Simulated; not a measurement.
**Mg: structure types compared**

Computed with an electronic-structure code (DFT PBE, scalar-relativistic, plane waves, PAW, unless a step's input says otherwise).

### Step 1. Starting point

The structure is trigonal, space group R-3m (No. 166). Conventional cell: a = 3.378 Å, b = 3.378 Å, c = 6.543 Å, α = 90.00°, β = 90.00°, γ = 120.00°. Mg (site symmetry -3m) has 6 Mg at 2.93 Å as nearest neighbours.

As a file:

```cif
data_structure
_symmetry_space_group_name_H-M 'R-3m:H'
_symmetry_Int_Tables_number 166
_cell_length_a 3.3779
_cell_length_b 3.3779
_cell_length_c 6.5429
_cell_angle_alpha 90.000
_cell_angle_beta 90.000
_cell_angle_gamma 120.000
_cell_volume 64.65
loop_
_atom_site_label
_atom_site_type_symbol
_atom_site_symmetry_multiplicity
_atom_site_Wyckoff_symbol
_atom_site_fract_x
_atom_site_fract_y
_atom_site_fract_z
_atom_site_occupancy
Mg1 Mg 3 a 0.00000 0.00000 0.00000 1
```

This is candidate A: alpha-mercury type (R-3m, No. 166).

(A quick probe on a coarse mesh, which set the mesh and smearing, is not shown.)

### Step 3. Rough relaxation on the coarse mesh (candidate A)

Input file input.yaml:

```yaml
crystal:
  lattice:
    - [1.6889396841, 0.9751097813, 2.1809770296]
    - [-1.6889396841, 0.9751097813, 2.1809770296]
    - [0.0, -1.9502195625, 2.1809770296]
  atoms:
    - { symbol: Mg, position: [0.0, 0.0, 0.0] }
basis:
  ecutwfc: 420
kpoints:
  mp_grid: { grid: [6, 6, 6] }
hamiltonian:
  xc: pbe
scf:
  occupations: { method: gaussian, width: 0.1 }
  lower_state_search: "off"
output:
  forces: true
  stress: true
  eigenvalues: true
relax:
  adjacent_minimum: "off"
  f_tol: 0.04
  max_steps: 70
  cell: { stress_tol: 0.4 }
```

**Question.** How long does this run take on 1 thread of an x86-64 CPU, shared host, and how much memory does it need?

About 1.4 s, with a peak of 0.4 GiB.
